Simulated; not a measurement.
# LaTe: relaxing cell and atoms, part 2 of 2

The task, for LaTe: 2 runs in a chain (relaxing cell and atoms).

DFT PBE, scalar-relativistic, plane waves, PAW. Earlier steps stand in the parts before.

**3. Relaxing cell and atoms: mesh 12×12×12, 30 GPa**

It takes the final geometry of step 2.

Contents of input.yaml:

```yaml
crystal:
  lattice:
    - [3.7114142905, 0.0, 0.0]
    - [0.0, 3.7114142905, 0.0]
    - [0.0, 0.0, 3.7114104522]
  atoms:
    - { symbol: La, position: [0.0, 0.0, 0.0] }
    - { symbol: Te, position: [0.5, 0.5, 0.5] }
scf:
  occupations: { method: gaussian, width: 0.05 }
output:
  forces: true
  stress: true
  eigenvalues: true
kpoints:
  mp_grid: { grid: [12, 12, 12] }
hamiltonian:
  xc: pbe
relax:
  f_tol: 0.005
  max_steps: 60
  cell: { stress_tol: 0.03, p_target: 30.0 }
```

Run with:

```console
$ dft run input.yaml --threads 4 --pin off --max-ram 8192MiB --backend cpu --events-out ev --progress --plain --runs-dir out
```

The program printed:

```text
Warning: crystal.lattice, of which some number shows no typed digit to judge by, misses the space group found at crystal.symmetry.tolerance 1.0e-5 by more than rounding, which is why this is a warning: the operation that it misses by the most changes a squared length by the fraction 2.07e-6, and from 1e-6 on that is taken for a strain and not for rounding. The run uses the lattice that is a stretch of the typed one, with no rotation, onto the one that keeps every operation to a double's rounding (on a very oblique basis the stretch itself rounds by more); the deck's lattice vector that moved farthest moved by 2.56e-6 Å. To run the lattice as typed, set crystal.symmetry.tolerance under 2.06e-6, the least fraction by which an operation that the lattice misses changes a squared length (the same key also sets how far an atom may lie from its image, so lowering it can lose operations that the atoms keep only within it), or set crystal.symmetry.detect: false (a key that needs symmetry detection or time reversal refuses this as the deck is read). crystal.lattice made exact, in Å and degrees: [[3.7114130110671075, 0.0, 0.0], [0.0, 3.7114130110671075, 0.0], [0.0, 0.0, 3.711413011067108]]. Pasted over the deck's crystal.lattice, beside positions in fractional coordinates, it runs the same cell (given as lengths and angles, that cell in the form's own orientation, a rigid turn of the misfit's size from the one run here, for which a checkpoint.post_process_only pass over this run's state can be refused: where this run relaxes nothing, give such a pass this deck's own crystal.lattice, as typed; behind a relaxation, as crystal.lattice, the state's own cell, identity.cell in its checkpoint.json), and a matrix so pasted ends this notice, except on a very skew basis of the lattice, where the rounding of the pasted numbers themselves can read as a misfit: the cell is then moved again, and that move is told again. The lattice as run is in this notice's lattice.as_run_ang field (Run.prep()["deck_notices"] in Python, the deck_notice line of an events file, deck_notices of dft run --dry-run=json, or deck_notices in record.json in the deck's checkpoint.write directory).
Warning: RAYON_NUM_THREADS=4 ignored (pool sized by the plan → 4); use --threads N
Engine: dft, aarch64-unknown-linux-gnu
Pseudopotentials: kind: paw
Pseudopotential: La, paw, valence charge 11, recommended cutoff 420 eV (normal), La.paw
Pseudopotential: Te, paw, valence charge 16, recommended cutoff 420 eV (normal), Te.paw
Functional definition: PBE
  parameter kappa = 0.804
  parameter beta = 0.06672455060314922
  exchange = pbe_x(kappa = kappa, mu = beta*pi^2/3)
  correlation = pbe_c(beta = beta)
Crystal: 2 atoms, lattice volume = 51.123 Å³
Basis set: ecut = 420 eV, 1021 PW (Γ), exchange–correlation on 50×50×50 points (8 copies of the dense FFT grid, shifted against one another)
Bands: 18, of which v1, the nominal top of the filled ones, is band 14 counted from 1 (13 counted from 0)
Symmetry: 48 space group operations
Space group: Pm-3m (ITA 221), of the structure as read, at distance tolerance 3.7e-5 Å
k-points: 84 of 1728
Non-local potential: La, projectors of the file, l = 0: 3, l = 1: 2, l = 2: 2, l = 3: 3
Non-local potential: Te, projectors of the file, l = 0: 2, l = 1: 2, l = 2: 2, l = 3: 2
PAW form: soft (Blöchl's): semilocal exchange-correlation on the pseudo side does not see the compensation charge
PAW one-centre angular grid: La, 590 points (default); XC on 64 Gauss nodes
PAW one-centre angular grid: Te, 590 points (default); XC on 64 Gauss nodes
Initial density: superposition of atomic densities (neutral atoms: chi_scale 0, normalization atom), corrected by the library's trained network
Initial wavefunctions: pseudopotential atomic-orbital guess
Functional: x = pbe(κ = 0.804, μ = 0.2195149727645171), c = pbe(β = 0.06672455060314922)
SCF iter   1: F=—  HF=-13232.579406 eV  |F-HF|=—  |Δ(HF+E_count)|=         —  Δρ=2.61e-3  dr2=5.29e-3  ethr=1.77e-3  ⟨swp⟩=5.8  Hψ=6999  notcnv=0
preconditioner: auto → Kerker (q_TF=auto, 2.453 Å⁻¹)  [metal: Δε(μ)=0.025 eV  Ē_g=11.232 eV  σ=0.050 eV  W_gap=0.26  n_scr=18 (ndim 8)  ℏωp=20.1 eV  f_vac=0.000  D(μ)=2.11/eV (n_scr^D=18)]
SCF iter   2: F=—  HF=-13232.577682 eV  |F-HF|=—  |Δ(HF+E_count)|=   1.72e-3  Δρ=1.49e-3  dr2=1.60e-3  ethr=1.96e-5  ⟨swp⟩=2.2  Hψ=3294  notcnv=0  defer=26
SCF iter   3: F=—  HF=-13232.577542 eV  |F-HF|=—  |Δ(HF+E_count)|=   1.39e-4  Δρ=3.38e-4  dr2=7.65e-5  ethr=5.92e-6  ⟨swp⟩=2.0  Hψ=1848  notcnv=0  defer=26
SCF iter   4: F=—  HF=-13232.577617 eV  |F-HF|=—  |Δ(HF+E_count)|=   7.45e-5  Δρ=1.07e-4  dr2=3.64e-6  ethr=2.84e-7  ⟨swp⟩=2.8  Hψ=2531  notcnv=0  defer=26
SCF iter   5: F=—  HF=-13232.577618 eV  |F-HF|=—  |Δ(HF+E_count)|=   1.19e-6  Δρ=2.28e-5  dr2=2.22e-7  ethr=1.35e-8  ⟨swp⟩=2.0  Hψ=2568  notcnv=0  defer=26
SCF iter   6: F=-13232.577618 eV  HF=-13232.577618 eV  |F-HF|=4.43e-9  |Δ(HF+E_count)|=   1.98e-8  Δρ=7.14e-6  dr2=2.07e-8  ethr=3.70e-10  ⟨swp⟩=7.2  Hψ=7116  notcnv=0
SCF 1 converged in 6 iterations: F = -13232.577618 eV  dr2 = 2.07e-8
relax step   1: F+E_penalty+E_count = -13232.57761811 eV  Δ(F+E_penalty+E_count) = +0.000e0 eV  max|allowed force component| = 9.664e-30 eV/Å  Δτ_max = 0.0000 Å  P = +14.993 GPa  Ω = 51.123 Å³  (6 SCF iters, dr2 threshold 1.00e-7 eV, accepted)
Crystal: 2 atoms, lattice volume = 43.890 Å³
Basis set: ecut = 420 eV, 847 PW (Γ), exchange–correlation on 50×50×50 points (8 copies of the dense FFT grid, shifted against one another)
Initial density: handed on by an earlier stage of this run
Initial wavefunctions: those handed on with the density
iter 1 solved again at ethr=1.88e-4 eV; its pass at ethr=3.10e-3 eV (dr2=5.08e-2 eV) is discarded
SCF iter   1: F=—  HF=-13231.450101 eV  |F-HF|=—  |Δ(HF+E_count)|=         —  Δρ=7.61e-3  dr2=5.18e-2  ethr=1.88e-4  ⟨swp⟩=1.9  Hψ=11528  notcnv=0
preconditioner: auto → none  [metal: Δε(μ)=0.029 eV  Ē_g=11.525 eV  σ=0.050 eV  W_gap=0.32  n_scr=6 (ndim 8)  ℏωp=21.7 eV  f_vac=0.000  D(μ)=1.54/eV (n_scr^D=18)]
SCF iter   2: F=—  HF=-13231.432527 eV  |F-HF|=—  |Δ(HF+E_count)|=   1.76e-2  Δρ=3.39e-3  dr2=6.51e-3  ethr=1.88e-4  ⟨swp⟩=3.8  Hψ=3272  notcnv=0  defer=1
SCF iter   3: F=—  HF=-13231.430360 eV  |F-HF|=—  |Δ(HF+E_count)|=   2.17e-3  Δρ=1.18e-3  dr2=3.93e-4  ethr=2.41e-5  ⟨swp⟩=2.5  Hψ=2736  notcnv=0  defer=1
SCF iter   4: F=—  HF=-13231.430216 eV  |F-HF|=—  |Δ(HF+E_count)|=   1.44e-4  Δρ=3.39e-4  dr2=2.49e-5  ethr=1.46e-6  ⟨swp⟩=2.0  Hψ=2203  notcnv=0  defer=1
SCF iter   5: F=—  HF=-13231.430261 eV  |F-HF|=—  |Δ(HF+E_count)|=   4.50e-5  Δρ=4.23e-5  dr2=4.75e-7  ethr=9.22e-8  ⟨swp⟩=2.1  Hψ=1859  notcnv=0  defer=1
SCF iter   6: F=-13231.430261 eV  HF=-13231.430261 eV  |F-HF|=2.19e-9  |Δ(HF+E_count)|=   1.35e-7  Δρ=4.28e-6  dr2=3.91e-9  ethr=7.41e-10  ⟨swp⟩=6.6  Hψ=7592  notcnv=0
SCF 2 converged in 6 iterations: F = -13231.430261 eV  dr2 = 3.91e-9
relax step   2: F+E_penalty+E_count = -13231.43026067 eV  Δ(F+E_penalty+E_count) = +1.147e0 eV  max|allowed force component| = 1.854e-29 eV/Å  Δτ_max = 0.0000 Å  P = +38.514 GPa  Ω = 43.890 Å³  energy of the carried Pulay correction = +9.305e-4 eV  (6 SCF iters, dr2 threshold 2.00e-7 eV, accepted)
Crystal: 2 atoms, lattice volume = 46.259 Å³
Basis set: ecut = 420 eV, 895 PW (Γ), exchange–correlation on 50×50×50 points (8 copies of the dense FFT grid, shifted against one another)
iter 1 solved again at ethr=2.50e-5 eV; its pass at ethr=3.10e-3 eV (dr2=6.76e-3 eV) is discarded
SCF iter   1: F=—  HF=-13231.929015 eV  |F-HF|=—  |Δ(HF+E_count)|=         —  Δρ=2.74e-3  dr2=7.07e-3  ethr=2.50e-5  ⟨swp⟩=1.0  Hψ=11129  notcnv=0
preconditioner: auto → Kerker (q_TF=auto, 2.494 Å⁻¹)  [metal: Δε(μ)=0.032 eV  Ē_g=11.495 eV  σ=0.050 eV  W_gap=0.34  n_scr=18 (ndim 8)  ℏωp=21.1 eV  f_vac=0.000  D(μ)=1.92/eV (n_scr^D=18)]
SCF iter   2: F=—  HF=-13231.927145 eV  |F-HF|=—  |Δ(HF+E_count)|=   1.87e-3  Δρ=1.64e-3  dr2=2.29e-3  ethr=2.50e-5  ⟨swp⟩=2.0  Hψ=2153  notcnv=0
SCF iter   3: F=—  HF=-13231.926293 eV  |F-HF|=—  |Δ(HF+E_count)|=   8.53e-4  Δρ=3.11e-4  dr2=6.10e-5  ethr=8.47e-6  ⟨swp⟩=2.0  Hψ=1888  notcnv=0
SCF iter   4: F=—  HF=-13231.926327 eV  |F-HF|=—  |Δ(HF+E_count)|=   3.45e-5  Δρ=8.15e-5  dr2=2.09e-6  ethr=2.26e-7  ⟨swp⟩=2.5  Hψ=2487  notcnv=0
SCF iter   5: F=—  HF=-13231.926327 eV  |F-HF|=—  |Δ(HF+E_count)|=   4.28e-7  Δρ=2.49e-5  dr2=2.64e-7  ethr=7.41e-10  ⟨swp⟩=7.0  Hψ=8284  notcnv=0
SCF iter   6: F=-13231.926327 eV  HF=-13231.926327 eV  |F-HF|=4.69e-10  |Δ(HF+E_count)|=   1.10e-8  Δρ=5.99e-6  dr2=1.49e-8  ethr=7.41e-10  ⟨swp⟩=5.2  Hψ=6740  notcnv=0
SCF 3 converged in 6 iterations: F = -13231.926327 eV  dr2 = 1.49e-8
relax step   3: F+E_penalty+E_count = -13231.92632745 eV  Δ(F+E_penalty+E_count) = -4.961e-1 eV  max|allowed force component| = 4.273e-31 eV/Å  Δτ_max = 0.0000 Å  P = +28.998 GPa  Ω = 46.259 Å³  energy of the carried Pulay correction = +6.105e-4 eV  (6 SCF iters, dr2 threshold 2.00e-7 eV, accepted)
Crystal: 2 atoms, lattice volume = 45.997 Å³
iter 1 solved again at ethr=2.36e-7 eV; its pass at ethr=3.10e-3 eV (dr2=6.37e-5 eV) is discarded
SCF iter   1: F=—  HF=-13231.878245 eV  |F-HF|=—  |Δ(HF+E_count)|=         —  Δρ=2.90e-4  dr2=7.92e-5  ethr=2.36e-7  ⟨swp⟩=2.0  Hψ=10899  notcnv=0
preconditioner: auto → Kerker (q_TF=auto, 2.496 Å⁻¹)  [metal: Δε(μ)=0.045 eV  Ē_g=11.479 eV  σ=0.050 eV  W_gap=0.47  n_scr=18 (ndim 8)  ℏωp=21.2 eV  f_vac=0.000  D(μ)=1.93/eV (n_scr^D=18)]
SCF iter   2: F=—  HF=-13231.878278 eV  |F-HF|=—  |Δ(HF+E_count)|=   3.31e-5  Δρ=1.72e-4  dr2=2.55e-5  ethr=2.36e-7  ⟨swp⟩=2.0  Hψ=1783  notcnv=0
SCF iter   3: F=—  HF=-13231.878268 eV  |F-HF|=—  |Δ(HF+E_count)|=   9.30e-6  Δρ=2.98e-5  dr2=5.56e-7  ethr=9.45e-8  ⟨swp⟩=2.0  Hψ=1888  notcnv=0
SCF iter   4: F=-13231.878268 eV  HF=-13231.878268 eV  |F-HF|=9.46e-10  |Δ(HF+E_count)|=   1.40e-7  Δρ=7.67e-6  dr2=1.99e-8  ethr=7.41e-10  ⟨swp⟩=5.9  Hψ=7269  notcnv=0
SCF 4 converged in 4 iterations: F = -13231.878268 eV  dr2 = 1.99e-8
relax step   4: F+E_penalty+E_count = -13231.87826819 eV  Δ(F+E_penalty+E_count) = +4.806e-2 eV  max|allowed force component| = 8.875e-30 eV/Å  Δτ_max = 0.0000 Å  P = +29.945 GPa  Ω = 45.997 Å³  energy of the carried Pulay correction = +6.450e-4 eV  (4 SCF iters, dr2 threshold 2.00e-7 eV, accepted)
Crystal: 2 atoms, lattice volume = 45.983 Å³
iter 1 solved again at ethr=1.02e-9 eV; its pass at ethr=3.10e-3 eV (dr2=2.76e-7 eV) is discarded
SCF iter   1: F=—  HF=-13231.875480 eV  |F-HF|=—  |Δ(HF+E_count)|=         —  Δρ=1.76e-5  dr2=3.11e-7  ethr=1.02e-9  ⟨swp⟩=2.0  Hψ=10845  notcnv=0
preconditioner: auto → Kerker (q_TF=auto, 2.497 Å⁻¹)  [metal: Δε(μ)=0.047 eV  Ē_g=11.483 eV  σ=0.050 eV  W_gap=0.49  n_scr=18 (ndim 8)  ℏωp=21.2 eV  f_vac=0.000  D(μ)=1.93/eV (n_scr^D=18)]
SCF iter   2: F=—  HF=-13231.875534 eV  |F-HF|=—  |Δ(HF+E_count)|=   5.40e-5  Δρ=1.08e-5  dr2=1.07e-7  ethr=1.02e-9  ⟨swp⟩=2.0  Hψ=1828  notcnv=0
SCF iter   3: F=-13231.875534 eV  HF=-13231.875534 eV  |F-HF|=1.05e-9  |Δ(HF+E_count)|=   3.14e-8  Δρ=2.30e-6  dr2=2.88e-9  ethr=2.75e-11  ⟨swp⟩=3.7  Hψ=6173  notcnv=0
SCF 5 converged in 3 iterations: F = -13231.875534 eV  dr2 = 2.88e-9
relax step   5: F+E_penalty+E_count = -13231.87553392 eV  Δ(F+E_penalty+E_count) = +2.734e-3 eV  max|allowed force component| = 3.221e-30 eV/Å  Δτ_max = 0.0000 Å  P = +29.999 GPa  Ω = 45.983 Å³  energy of the carried Pulay correction = +6.470e-4 eV  (3 SCF iters, dr2 threshold 7.44e-9 eV, accepted)
Basis set: ecut = 420 eV, 895 PW (Γ), exchange–correlation on 48×48×48 points (8 copies of the dense FFT grid, shifted against one another)
Initial wavefunctions: pseudopotential atomic-orbital guess (no wavefunctions were taken with the density)
iter 1 solved again at ethr=1.54e-7 eV; its pass at ethr=3.10e-3 eV (dr2=4.16e-5 eV) is discarded
SCF iter   1: F=—  HF=-13231.874788 eV  |F-HF|=—  |Δ(HF+E_count)|=         —  Δρ=8.46e-5  dr2=4.25e-7  ethr=1.54e-7  ⟨swp⟩=3.1  Hψ=11617  notcnv=0
SCF iter   2: F=—  HF=-13231.874819 eV  |F-HF|=—  |Δ(HF+E_count)|=   3.09e-5  Δρ=4.43e-5  dr2=1.31e-7  ethr=1.57e-9  ⟨swp⟩=2.0  Hψ=2628  notcnv=0
SCF iter   3: F=—  HF=-13231.874819 eV  |F-HF|=—  |Δ(HF+E_count)|=   3.73e-7  Δρ=9.03e-6  dr2=1.00e-8  ethr=4.87e-10  ⟨swp⟩=2.0  Hψ=2620  notcnv=0
SCF iter   4: F=—  HF=-13231.874819 eV  |F-HF|=—  |Δ(HF+E_count)|=   1.14e-8  Δρ=8.95e-7  dr2=1.93e-10  ethr=3.70e-11  ⟨swp⟩=2.2  Hψ=2004  notcnv=0
SCF iter   5: F=-13231.874819 eV  HF=-13231.874819 eV  |F-HF|=5.46e-12  |Δ(HF+E_count)|=  1.09e-11  Δρ=9.53e-8  dr2=2.45e-12  ethr=1.00e-12  ⟨swp⟩=4.3  Hψ=8002  notcnv=0
SCF 6 converged in 5 iterations: F = -13231.874819 eV  dr2 = 2.45e-12
relax step   6: F+E_penalty+E_count = -13231.87481894 eV  Δ(F+E_penalty+E_count) = +7.150e-4 eV  max|allowed force component| = 3.764e-30 eV/Å  Δτ_max = 0.0000 Å  P = +30.003 GPa  Ω = 45.983 Å³  stress off target by 2.78e-3 GPa  SCF on the basis re-selected at this cell (its energy is not comparable with the rows above)  (5 SCF iters)
basis re-selected at this cell: Δ(F+E_penalty+E_count) = +7.150e-4 eV, ΔP = +0.004 GPa vs the last step (what re-selecting the basis moved, of the pressure what is left beyond the Pulay correction that the steps carried, after the strain that the cell walked since its last selection, with what the two solves' SCF thresholds leave and, on support functions, any second-order correction that the steps lacked; it is no measure of the basis error at this ecutwfc). The dense FFT grid was sized anew with the basis: this SCF ran on 24×24×24 points, the steps before it on 25×25×25, so part of this shift can come from that change (see relax.cell in the input reference). This SCF's stress stands 2.78e-3 GPa from its target on what of the cell is left free (relax.cell.stress_tol is 3.00e-2 GPa) and its largest allowed force component is 3.76e-30 eV/Å (relax.f_tol is 5.00e-3 eV/Å): within both
SCF converged after 5 iterations
Free energy (F): -13231.874819 eV
Harris-Foulkes:  -13231.874819 eV  (|F-HF|=5.46e-12)
Internal energy: -13231.872411 eV  (E = F + TS)
E sigma→0 (E₀):  -13231.873615 eV
Entropy (-TS):   -0.002408 eV (-1.204 meV/atom)
Fermi energy:    17.243231 eV
--- Per-component energies (eV) ---
  E_band       = -114.543335
  E_kinetic    = 388.231775
  E_local      = -1094.959653  (includes V_loc(G=0)·N_el)
  E_nonlocal   = -213.487376
  E_hartree    = 755.778610
  E_xc         = -270.564222
  E_vxc        = -261.208712  (∫ρ·V_xc dr)
  E_paw        = -10079.917176  (= ΣΔE_a)
  E_vpaw       = -444.676386  (= ΣTr[D̂ρ^β])
  E_aug_tail   = -0.000205  (compensation charges beyond the density's cutoff)
  E_ewald      = -2716.954163
  E_smearing   = -0.002408  (= −TS)
  E_closure    = -0.000000  (closes the sum)
  Σ components = -13231.874819   (vs F -13231.874819, Δ=0.00e0)
--- Forces (eV/Å), atoms counted from 1 ---
  atom   1  La     0.00000000     0.00000000    -0.00000000
  atom   2  Te     0.00000000     0.00000000     0.00000000
  max |Σ_I F_I| component: 7.72e-30 eV/Å
--- Stress (GPa, compression-positive) ---
       30.002784      -0.000000       0.000000
       -0.000000      30.002784      -0.000000
        0.000000      -0.000000      30.002784
  P = ⅓ Tr σ = 30.0028 GPa (300.028 kbar)
--- Band table (eV; the first three rows and the last of 84) ---
  k-point 0: bands = ["-19.8644", "-19.8644", "-19.8644", "-19.8618", "-19.8618", "-15.3187", "1.2542", "1.2542", "1.2542", "4.0976", "15.2859", "15.2859", "16.2020", "16.2020", "16.2020", "19.4376", "19.4376", "19.4376"]
  k-point 1: bands = ["-19.8648", "-19.8648", "-19.8644", "-19.8617", "-19.8606", "-15.3093", "1.0652", "1.2683", "1.2683", "4.2943", "14.9525", "15.3384", "16.0914", "16.0914", "16.3900", "19.3960", "19.4251", "19.4251"]
  k-point 2: bands = ["-19.8658", "-19.8658", "-19.8643", "-19.8616", "-19.8573", "-15.2833", "0.6326", "1.3074", "1.3074", "4.7638", "14.0879", "15.4920", "15.7947", "15.7947", "16.9961", "19.2680", "19.4065", "19.4065"]
  k-point 83: bands = ["-19.8757", "-19.8757", "-19.8757", "-19.8336", "-19.8336", "-14.9270", "0.4696", "0.4696", "0.4696", "6.5440", "11.0058", "11.0058", "11.0058", "19.5962", "19.5962", "19.5962", "19.9657", "19.9657"]
--- Relaxed structure (5 steps of the walk, 5 accepted, 1 SCFs on fresh bases) ---
  F+E_penalty+E_count = -13231.87481894 eV   max|allowed force component| = 3.764e-30 eV/Å   (the final SCF, on the basis selected at the relaxed cell)
  cell:  # Å, volume = 45.9826 Å³
    - [3.582595277137335, -1.2819471192327537e-33, 2.8236941632552437e-33]
    - [-1.2819471192327537e-33, 3.582595277137335, 0.0]
    - [2.310112844751981e-33, 0.0, 3.5825952771373353]
  atoms:
    - { symbol: La, position: [-6.756783129539392e-38, 5.405426503107692e-36, 9.832413530814919e-49] }
    - { symbol: Te, position: [0.5, 0.5, 0.5] }
```

Run time: 8.4 s. Hardware: 4 threads of Arm Neoverse V1, shared host; peak memory 0.43 GiB.

Step by step:

| step | energy from step 1 (eV/cell) | largest force component (eV/Å) | pressure (GPa) | volume (Å³) |
| --- | --- | --- | --- | --- |
| 1 | 0.0000 | 0.0000 | 14.99 | 51.12 |
| 2 | 1.1474 | 0.0000 | 38.51 | 43.89 |
| 3 | 0.6513 | 0.0000 | 29.00 | 46.26 |
| 4 | 0.6993 | 0.0000 | 29.95 | 46.00 |
| 5 | 0.7021 | 0.0000 | 30.00 | 45.98 |
| 6 | 0.7028 | 0.0000 | 30.00 | 45.98 |

Step 1 is the start. Step 6 repeats the geometry before it on a plane-wave basis chosen anew for that cell, so its energy need not be comparable with the rows above.

«Before» is this run's own start.

|  | before | after | change |
| --- | --- | --- | --- |
| a (Å) | 3.711 | 3.583 | -3.5 % |
| b (Å) | 3.711 | 3.583 | -3.5 % |
| c (Å) | 3.711 | 3.583 | -3.5 % |
| volume (Å³/atom) | 25.56 | 22.99 | -10.1 % |
| shortest distance (Å) | 3.214 | 3.103 | -3.5 % |
| space group (0.01 Å) | Pm-3m | Pm-3m | same |

Forces and stress were held to the start's 48 operations: a distortion of lower symmetry was not tested.

**4. Results**

This closing draws on all 2 parts.

| step | k mesh | volume (Å³/atom) | pressure (GPa) | energy above the lowest (meV/atom) | gap on the mesh (eV) | time |
| --- | --- | --- | --- | --- | --- | --- |
| 2 | 10×10×10 | 25.56 | 15.0 | 0.0 | 0.00 | 14 s |
| 3 | 12×12×12 | 22.99 | 30.0 | 352.3 | 0.00 | 8.4 s |

**Reading.** The runs treat La, Te without spin-orbit coupling.
